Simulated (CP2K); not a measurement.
# PM6 run of CH2NOSi (SMILES O=C=N[SiH2])

Aim: the vertical doublet–quartet gap of CH2NOSi at PM6, from 2 runs. 

Program for the calculation: CP2K 2026.2.

4 further runs of the same task are left out: 2 that didn't finish, 2 set aside as unsound or not needed.

## Step 1: The molecule

CH2NOSi has 6 atoms, charge 0, and is taken as a doublet. As SMILES, `O=C=N[SiH2]`. Geometry: relaxed at PBE0-D4/def2-TZVP.

Bond lengths: O1–C2 1.164 Å, C2–N3 1.195 Å, N3–Si4 1.706 Å, Si4–H5 1.486 Å, Si4–H6 1.486 Å. Angles: O1–C2–N3 178.3°, C2–N3–Si4 162.2°, N3–Si4–H5 108.6°, N3–Si4–H6 108.6°, H5–Si4–H6 111.4°.

## Step 2: The energy at PM6

molecule.xyz reads:

```xyz
6

O      1.089700    -2.025700     1.610400
C      0.648500    -1.177800     0.945400
N      0.216300    -0.284900     0.279200
Si    -0.683300     0.591600    -0.875300
H      0.261300     1.214200    -1.839100
H     -1.490500     1.618700    -0.166800
```

qs.inp reads:

```
&GLOBAL
    PROJECT qs
    RUN_TYPE ENERGY
    PRINT_LEVEL MEDIUM
&END GLOBAL

&FORCE_EVAL
    METHOD QUICKSTEP
    &DFT
        CHARGE 0
        MULTIPLICITY 2
        LSD T
        &QS
            METHOD PM6
            EPS_DEFAULT 1.0E-10
            &SE
                &COULOMB
                    CUTOFF [angstrom] 50
                    RC_RANGE [angstrom] 0
                &END COULOMB
                &EXCHANGE
                    CUTOFF [angstrom] 50
                    RC_RANGE [angstrom] 0
                &END EXCHANGE
            &END SE
        &END QS
        ! cluster boundary conditions
        &POISSON
            PERIODIC NONE
            POISSON_SOLVER ANALYTIC
        &END POISSON
        ! self-consistent field
        &SCF
            SCF_GUESS ATOMIC
            EPS_SCF 1.0E-06
            MAX_SCF 50
            &OT ON
                MINIMIZER DIIS
                PRECONDITIONER FULL_ALL
            &END OT
            &OUTER_SCF
                EPS_SCF 1.0E-06
                MAX_SCF 8
            &END OUTER_SCF
        &END SCF
        &PRINT
            &MOMENTS
                PERIODIC F
                REFERENCE COM
                MAX_MOMENT 1
            &END MOMENTS
            &MO_CUBES
                NLUMO 5
                NHOMO -1
                WRITE_CUBE F
            &END MO_CUBES
            &HIRSHFELD OFF
            &END HIRSHFELD
        &END PRINT
    &END DFT
    ! atoms, cell and kinds
    &SUBSYS
        &CELL
            ABC [angstrom] 18.6 19.6 19.4
            PERIODIC NONE
        &END CELL
        &TOPOLOGY
            COORD_FILE_NAME molecule.xyz
            COORD_FILE_FORMAT XYZ
            &CENTER_COORDINATES
            &END CENTER_COORDINATES
        &END TOPOLOGY
    &END SUBSYS
&END FORCE_EVAL
```

Started as:

```
$ OMP_NUM_THREADS=1 cp2k.psmp -i qs.inp -o qs.out
```

Standard output:

```text
CP2K| version string:                                       CP2K version 2026.2
[...]
 GLOBAL| Method name                                                        CP2K
[...]
 GLOBAL| Run type                                                         ENERGY
[...]
                             - Atoms:                                          6
[...]
                             - Spherical basis functions:                     23
[...]
 Number of electrons:                                                         11
[...]
     1 OT DIIS     0.15E+00    0.0     0.19136397       -21.3036034071 -2.13E+01
[...]
    13 OT DIIS     0.15E+00    0.0     0.00000093       -25.4448257148 -1.58E-09
  *** SCF run converged in    13 steps ***
  Core-core repulsion energy [eV]:                           1011.54683965979382
  Core Hamiltonian energy [eV]:                             -1120.98932327146395
  Two-electron integral energy [eV]:                        -1165.89287215409831
  Electronic energy [eV]:                                   -1703.93575934851287
  Total energy [eV]:                                         -692.38891968871917
  Atomic reference energy [eV]:                               692.31473070317190
  Heat of formation [kcal/mol]:                                -1.71083878536209
[...]
 SE_DIPOLE| Moment [Debye]          0.82836252      -1.14240002       1.14406097
 SE_DIPOLE| Derivative [a.u.]       0.00000000       0.00000000       0.00000000
 *** WARNING in qs_scf_post_se.F:140 :: Printing of MO cube files not ***
 *** implemented for Semi-Empirical method.                           ***
 ENERGY| Total FORCE_EVAL ( QS ) energy [hartree]            -25.444825714804480
[...]
```

Wall time 2.2 s (1 thread of Intel Xeon 6975P-C (Granite Rapids), shared host); peak memory 0.24 GiB.

## Step 3: The quartet, same level

molecule.xyz is that of step 2.

mol.inp reads:

```
&GLOBAL
    PROJECT_NAME mol
    RUN_TYPE ENERGY
    PRINT_LEVEL MEDIUM
&END GLOBAL

&FORCE_EVAL
    METHOD QUICKSTEP
    &DFT
        MULTIPLICITY 4
        SPIN_POLARIZED T
        &QS
            METHOD PM6
            EPS_DEFAULT 1.0E-10
            &SE
                &COULOMB
                    CUTOFF [angstrom] 50
                    RC_RANGE [angstrom] 0
                &END COULOMB
                &EXCHANGE
                    CUTOFF [angstrom] 50
                    RC_RANGE [angstrom] 0
                &END EXCHANGE
            &END SE
        &END QS
        &POISSON
            PERIODIC NONE
            POISSON_SOLVER ANALYTIC
        &END POISSON
        &SCF
            SCF_GUESS ATOMIC
            EPS_SCF 1.0E-06
            MAX_SCF 50
            &OT
                MINIMIZER DIIS
                PRECONDITIONER FULL_ALL
            &END OT
            &OUTER_SCF
                EPS_SCF 1.0E-06
                MAX_SCF 8
            &END OUTER_SCF
        &END SCF
        &PRINT
            &MOMENTS
                PERIODIC F
                REFERENCE COM
                MAX_MOMENT 1
            &END MOMENTS
            &MO_CUBES
                NLUMO 5
                NHOMO -1
                WRITE_CUBE F
            &END MO_CUBES
            &HIRSHFELD OFF
            &END HIRSHFELD
        &END PRINT
    &END DFT
    &SUBSYS
        &CELL
            ABC 18.6 19.6 19.4
            PERIODIC NONE
        &END CELL
        &TOPOLOGY
            COORD_FILE_NAME molecule.xyz
            COORD_FILE_FORMAT XYZ
            &CENTER_COORDINATES
            &END CENTER_COORDINATES
        &END TOPOLOGY
    &END SUBSYS
&END FORCE_EVAL
```

Started as:

```
$ OMP_NUM_THREADS=1 cp2k.psmp mol.inp > mol.out
```

Standard output:

```text
CP2K| version string:                                       CP2K version 2026.2
[...]
 GLOBAL| Method name                                                        CP2K
[...]
 GLOBAL| Run type                                                         ENERGY
[...]
                             - Atoms:                                          6
[...]
                             - Spherical basis functions:                     23
[...]
 Number of electrons:                                                         12
[...]
     1 OT DIIS     0.15E+00    0.0     0.17200212       -21.5942176433 -2.16E+01
[...]
    23 OT DIIS     0.15E+00    0.0     0.00000099       -25.3039777731 -4.46E-10
  *** SCF run converged in    23 steps ***
  Core-core repulsion energy [eV]:                           1011.54683965979382
  Core Hamiltonian energy [eV]:                             -1104.67945851485160
  Two-electron integral energy [eV]:                        -1190.84726685075998
  Electronic energy [eV]:                                   -1700.10309194023148
  Total energy [eV]:                                         -688.55625228043766
  Atomic reference energy [eV]:                               692.31473070317190
  Heat of formation [kcal/mol]:                                86.67257830967549
[...]
 SE_DIPOLE| Moment [Debye]          1.05493416      -1.64564246       1.50163113
 SE_DIPOLE| Derivative [a.u.]       0.00000000       0.00000000       0.00000000
 *** WARNING in qs_scf_post_se.F:140 :: Printing of MO cube files not ***
 *** implemented for Semi-Empirical method.                           ***
 ENERGY| Total FORCE_EVAL ( QS ) energy [hartree]            -25.303977773057554
[...]
```

Run time: 2.6 s. Hardware: 1 thread of Intel Xeon 6975P-C (Granite Rapids), shared host; peak memory 0.24 GiB.

## Step 4: Outcome

Level: PM6.

| quantity | value |
| --- | --- |
| doublet: total energy | -25.44483 Eh |
| doublet: dipole moment | 1.82 D |
| doublet: heat of formation | -1.7 kcal/mol |
| quartet: total energy | -25.30398 Eh |
| quartet: dipole moment | 2.46 D |
| quartet: heat of formation | 86.7 kcal/mol |
| vertical energy of the quartet above the doublet | 3.833 eV |

In words: At this shape the quartet lies 3.83 eV (370 kJ/mol) above the doublet.
